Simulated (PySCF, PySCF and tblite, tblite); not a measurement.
# C₅H₁₀Cl₂O: a path driven as rotation about a bond, and NMR exchange

Aim: the barrier and rate of rotation about a bond in C₅H₁₀Cl₂O (`CC[C@@H](OC)C(Cl)Cl`), and what it does to NMR lines.

Programs: PySCF 2.14.0 with density-fitted response routines of our own, and tblite 0.8.0. All values are computed, except where a source is named. Atoms count from 0 throughout.

## Step 1: The molecule as given

18 atoms, charge 0, multiplicity 1; geometry from: force field or distance geometry start.

Bonds of the start (Å): C0–C1 1.54, C0–H10 1.08, C0–H8 1.09, C0–H9 1.10, C1–C2 1.52, C1–H11 1.10, C1–H12 1.09, C2–C5 1.56, C2–H13 1.10, C2–O3 1.44, C4–H14 1.09, C4–H15 1.09, C4–H16 1.09, C5–Cl6 1.79, C5–Cl7 1.79, C5–H17 1.09, O3–C4 1.42.

## Step 2: GFN2-xTB relaxation, start minimum

The job: settings as JSON, then the geometry in Å.

```
{"job": {"xc": "GFN2-xTB", "basis": "xTB", "kind": "relax"}, "charge": 0, "multiplicity": 1}
C      1.808200    -1.194000     0.676900
C      1.257200     0.238600     0.589300
C     -0.025200     0.311600    -0.225700
O     -1.039400    -0.440600     0.460900
C     -2.042800    -0.989200    -0.373900
C     -0.518000     1.763700    -0.499800
Cl     0.588400     2.622400    -1.620300
Cl    -0.698700     2.736400     0.997000
H      2.015400    -1.588700    -0.320300
H      1.082800    -1.861700     1.173900
H      2.727700    -1.212600     1.251400
H      1.077800     0.571100     1.626900
H      2.033700     0.874500     0.176500
H      0.159500    -0.173500    -1.198100
H     -2.746500    -1.546500     0.237900
H     -2.597300    -0.193600    -0.879000
H     -1.595000    -1.664600    -1.109900
H     -1.496600     1.753000    -0.975100
```

The run is started by

```sh
$ OMP_NUM_THREADS=1 python ens_run.py task.json out
```

One launch serves the whole session.

The log of the run:

```text
step      E/eV     max force
  0    -788.14051    1.067
  1    -788.17540    0.360
  2    -788.18981    0.322
  3    -788.20242    0.299
  4    -788.21121    0.263
  5    -788.21668    0.219
  6    -788.22038    0.157
  7    -788.22318    0.115
  8    -788.22494    0.084
  9    -788.22592    0.069
 10    -788.22657    0.064
 11    -788.22719    0.073
 12    -788.22789    0.065
 13    -788.22857    0.071
 14    -788.22908    0.066
 15    -788.22941    0.041
 16    -788.22966    0.035
 17    -788.22988    0.036
 18    -788.23009    0.043
 19    -788.23024    0.026
 20    -788.23034    0.025
 21    -788.23044    0.022
 22    -788.23055    0.034
 23    -788.23069    0.031
 24    -788.23082    0.027
 25    -788.23094    0.026
 26    -788.23107    0.029
 27    -788.23122    0.036
 28    -788.23137    0.029
 29    -788.23148    0.024
 30    -788.23155    0.022
 31    -788.23162    0.023
 32    -788.23170    0.022
 33    -788.23178    0.022
 34    -788.23185    0.019
 35    -788.23190    0.022
 36    -788.23196    0.022
 37    -788.23205    0.025
 38    -788.23216    0.025
 39    -788.23229    0.025
 40    -788.23240    0.030
 41    -788.23250    0.028
 42    -788.23260    0.025
 43    -788.23268    0.023
 44    -788.23274    0.021
 45    -788.23279    0.022
 46    -788.23284    0.022
 47    -788.23293    0.028
 48    -788.23304    0.028
 49    -788.23313    0.022
 50    -788.23320    0.022
 51    -788.23325    0.019
 52    -788.23330    0.022
 53    -788.23336    0.018
 54    -788.23340    0.015
 55    -788.23343    0.014
 56    -788.23345    0.013
 57    -788.23347    0.010
 58    -788.23348    0.011
 59    -788.23350    0.011
 60    -788.23352    0.012
 61    -788.23355    0.020
 62    -788.23361    0.026
 63    -788.23367    0.021
 64    -788.23372    0.017
 65    -788.23376    0.017
 66    -788.23380    0.018
 67    -788.23384    0.015
 68    -788.23388    0.017
 69    -788.23392    0.015
 70    -788.23397    0.017
 71    -788.23401    0.017
 72    -788.23405    0.012
 73    -788.23407    0.010
 74    -788.23409    0.013
 75    -788.23412    0.019
 76    -788.23416    0.021
 77    -788.23420    0.014
 78    -788.23423    0.012
 79    -788.23425    0.013
 80    -788.23428    0.020
 81    -788.23431    0.019
 82    -788.23433    0.010
 83    -788.23434    0.005
 84    -788.23435    0.005
 85    -788.23435    0.007
 86    -788.23435    0.006
 87    -788.23436    0.003
```

Hardware: 1 thread of Arm Neoverse V2, shared host.

The energy fell by 0.094 eV, and the atoms moved 0.11 Å (root mean square).

## Step 3: Relaxed scan, rotation

The job: settings as JSON, then the geometry in Å.

```
{"job": {"xc": "GFN2-xTB", "basis": "xTB", "coordinate": [["t", [1, 2, 5, 6], 0.1111111111111111], ["t", [1, 2, 5, 7], 0.1111111111111111], ["t", [1, 2, 5, 17], 0.1111111111111111], ["t", [3, 2, 5, 6], 0.1111111111111111], ["t", [3, 2, 5, 7], 0.1111111111111111], ["t", [3, 2, 5, 17], 0.1111111111111111], ["t", [13, 2, 5, 6], 0.1111111111111111], ["t", [13, 2, 5, 7], 0.1111111111111111], ["t", [13, 2, 5, 17], 0.1111111111111111]], "kind": "drive"}, "charge": 0, "multiplicity": 1}
C      1.840849    -1.166151     0.653536
C      1.234647     0.230557     0.630829
C     -0.031883     0.269500    -0.227729
O     -1.041775    -0.429608     0.456152
C     -2.077462    -0.944958    -0.343860
C     -0.483149     1.709977    -0.531393
Cl     0.681186     2.503820    -1.608807
Cl    -0.669205     2.656255     0.954537
H      2.160389    -1.463362    -0.343136
H      1.108105    -1.882777     1.014517
H      2.703952    -1.188452     1.313119
H      0.961545     0.527452     1.643372
H      1.955322     0.946642     0.234941
H      0.167552    -0.209473    -1.201743
H     -2.692473    -1.551396     0.317927
H     -2.698626    -0.156968    -0.782994
H     -1.679057    -1.572754    -1.149664
H     -1.448676     1.728013    -1.041259
```

The log of the run:

```text
point  coordinate     E/eV
  0    -38.000     -788.21349
  1    -23.000     -788.17633
  2     -7.800     -788.15380
  3      7.400     -788.15919
  4     22.500     -788.18174
  5     37.400     -788.19961
  6     52.300     -788.20953
  7     67.100     -788.20061
```

Hardware: 1 thread of Arm Neoverse V2, shared host.

The highest point is number 2, 1.4 kcal/mol above the first.

## Step 4: Nudged elastic band, leg 1

Changed since step 3:

```diff
@@ -1,2 +1,2 @@
-{"job": {"xc": "GFN2-xTB", "basis": "xTB", "coordinate": [["t", [1, 2, 5, 6], 0.1111111111111111], ["t", [1, 2, 5, 7], 0.1111111111111111], ["t", [1, 2, 5, 17], 0.1111111111111111], ["t", [3, 2, 5, 6], 0.1111111111111111], ["t", [3, 2, 5, 7], 0.1111111111111111], ["t", [3, 2, 5, 17], 0.1111111111111111], ["t", [13, 2, 5, 6], 0.1111111111111111], ["t", [13, 2, 5, 7], 0.1111111111111111], ["t", [13, 2, 5, 17], 0.1111111111111111]], "kind": "drive"}, "charge": 0, "multiplicity": 1}
+{"job": {"xc": "GFN2-xTB", "basis": "xTB", "kind": "neb"}, "charge": 0, "multiplicity": 1}
 C      1.840849    -1.166151     0.653536
```

The log of the run:

```text
image   E - E0 / eV
  0       0.0000
  1       0.0431
  2       0.0800
  3       0.0640
  4       0.0373
  5       0.0240
  6       0.0120
```

Hardware: 1 thread of Arm Neoverse V2, shared host.

The highest point is number 2, 1.8 kcal/mol above the first.

## Step 5: Saddle search, leg 1

The job: settings as JSON, then the geometry in Å.

```
{"job": {"xc": "GFN2-xTB", "basis": "xTB", "kind": "saddle"}, "charge": 0, "multiplicity": 1}
C      1.813967    -1.185610     0.737432
C      1.203122     0.209999     0.754954
C     -0.007440     0.292368    -0.177786
O     -1.039557    -0.481835     0.385388
C     -1.997872    -0.952628    -0.532318
C     -0.523405     1.735659    -0.419475
Cl    -0.296104     2.219315    -2.118813
Cl     0.222949     2.967408     0.613041
H      2.187486    -1.428245    -0.254948
H      1.068720    -1.923661     1.021966
H      2.641603    -1.236850     1.439260
H      0.871125     0.453628     1.764056
H      1.948173     0.941536     0.441329
H      0.273019    -0.126731    -1.157646
H     -2.678454    -1.582363     0.037781
H     -2.564894    -0.138082    -0.995973
H     -1.527572    -1.546212    -1.324252
H     -1.594868     1.782305    -0.213996
```

The log of the run:

```text
step      E/eV     max force
  0    -788.15439   0.0313
  1    -788.15551   0.0447
  2    -788.15543   0.0710
  3    -788.15563   0.0218
  4    -788.15571   0.0030
lowest wavenumbers (cm-1): -38.2 95.0 108.2 162.8 165.7 193.4
```

Hardware: 1 thread of Arm Neoverse V2, shared host.

Point group C1; 1 imaginary mode, 38i cm⁻¹, carried by Cl6, Cl7, C4. Steps downhill from it reached both ends.

## Step 6: Shieldings, start: B3LYP/pcSseg-1 in methanol

The job: settings as JSON, then the geometry in Å.

```
{"job": {"kind": "nmr", "xc": "B3LYP", "basis": "pcSseg-1", "solvent": "methanol", "pop": false}, "charge": 0, "multiplicity": 1}
C      1.840849    -1.166151     0.653536
C      1.234647     0.230557     0.630829
C     -0.031883     0.269500    -0.227729
O     -1.041775    -0.429608     0.456152
C     -2.077462    -0.944958    -0.343860
C     -0.483149     1.709977    -0.531393
Cl     0.681186     2.503820    -1.608807
Cl    -0.669205     2.656255     0.954537
H      2.160389    -1.463362    -0.343136
H      1.108105    -1.882777     1.014517
H      2.703952    -1.188452     1.313119
H      0.961545     0.527452     1.643372
H      1.955322     0.946642     0.234941
H      0.167552    -0.209473    -1.201743
H     -2.692473    -1.551396     0.317927
H     -2.698626    -0.156968    -0.782994
H     -1.679057    -1.572754    -1.149664
H     -1.448676     1.728013    -1.041259
```

The log of the run:

```text
coarse grid: 15968 points
cycle   1  E = -1191.9728891776  dE =  8.111e-01  |g| = 6.983e-01  |ddm| = 3.682e+00
cycle   2  E = -1191.8395557595  dE =  1.333e-01  |g| = 1.088e+00  |ddm| = 1.508e+00
cycle   3  E = -1192.0715919190  dE = -2.320e-01  |g| = 1.053e-01  |ddm| = 1.012e+00
cycle   4  E = -1192.0736563571  dE = -2.064e-03  |g| = 4.084e-02  |ddm| = 1.111e-01
cycle   5  E = -1192.0740315138  dE = -3.752e-04  |g| = 7.816e-03  |ddm| = 3.597e-02
cycle   6  E = -1192.0740446852  dE = -1.317e-05  |g| = 2.073e-03  |ddm| = 8.755e-03
cycle   7  E = -1192.0740454537  dE = -7.685e-07  |g| = 5.504e-04  |ddm| = 2.194e-03
final grid: 144464 points
cycle   8  E = -1192.1367130653  dE = -4.583e-05  |g| = 7.551e-03  |ddm| = 2.851e-02
cycle   9  E = -1192.1367033910  dE =  9.674e-06  |g| = 1.005e-02  |ddm| = 1.284e-02
cycle  10  E = -1192.1367261606  dE = -2.277e-05  |g| = 1.214e-03  |ddm| = 7.766e-03
cycle  11  E = -1192.1367264645  dE = -3.039e-07  |g| = 1.944e-04  |ddm| = 1.161e-03
cycle  12  E = -1192.1367264721  dE = -7.686e-09  |g| = 3.964e-05  |ddm| = 1.657e-04
cycle  13  E = -1192.1367264724  dE = -2.747e-10  |g| = 1.804e-05  |ddm| = 4.421e-05
converged SCF energy = -1192.1367264724

GIAO shielding tensors (ppm)
atom      isotropic    diamagn.    paramagn.     s11        s22        s33       span
  0 C      169.207     244.626     -75.419    155.587    167.627    184.406     28.819
  1 C      154.620     246.336     -91.716    146.578    151.651    165.631     19.054
  2 C       87.732     244.398    -156.667     70.918     76.599    115.678     44.761
  3 O      289.198     398.864    -109.667    256.899    272.256    338.438     81.539
  4 C      121.393     243.388    -121.994     83.749    100.034    180.396     96.647
  5 C       93.339     246.758    -153.419     52.363    108.471    119.184     66.821
  6 Cl     699.506    1146.751    -447.245    404.370    658.500   1035.650    631.280
  7 Cl     733.354    1146.863    -413.509    482.348    687.754   1029.959    547.612
  8 H       30.948      29.512       1.436     26.499     29.022     37.324     10.825
  9 H       30.577      30.391       0.186     25.392     30.448     35.890     10.498
 10 H       30.651      27.505       3.146     25.825     27.896     38.232     12.407
 11 H       30.118      30.623      -0.505     24.714     31.847     33.793      9.079
 12 H       29.870      30.054      -0.184     23.633     31.960     34.017     10.384
 13 H       28.445      32.620      -4.175     26.547     29.345     29.442      2.895
 14 H       27.828      28.460      -0.633     23.799     24.874     34.810     11.011
 15 H       27.970      29.327      -1.357     23.097     26.322     34.491     11.395
 16 H       28.434      29.642      -1.207     24.337     26.003     34.963     10.626
 17 H       25.184      29.347      -4.164     21.942     24.001     29.609      7.667
```

It took 27 s on 1 thread of Arm Neoverse V2, shared host; peak memory 1.1 GiB.

In short: HOMO -7.43 eV, LUMO -0.02 eV; dipole 3.31 D.

[end of part 1 of 2]
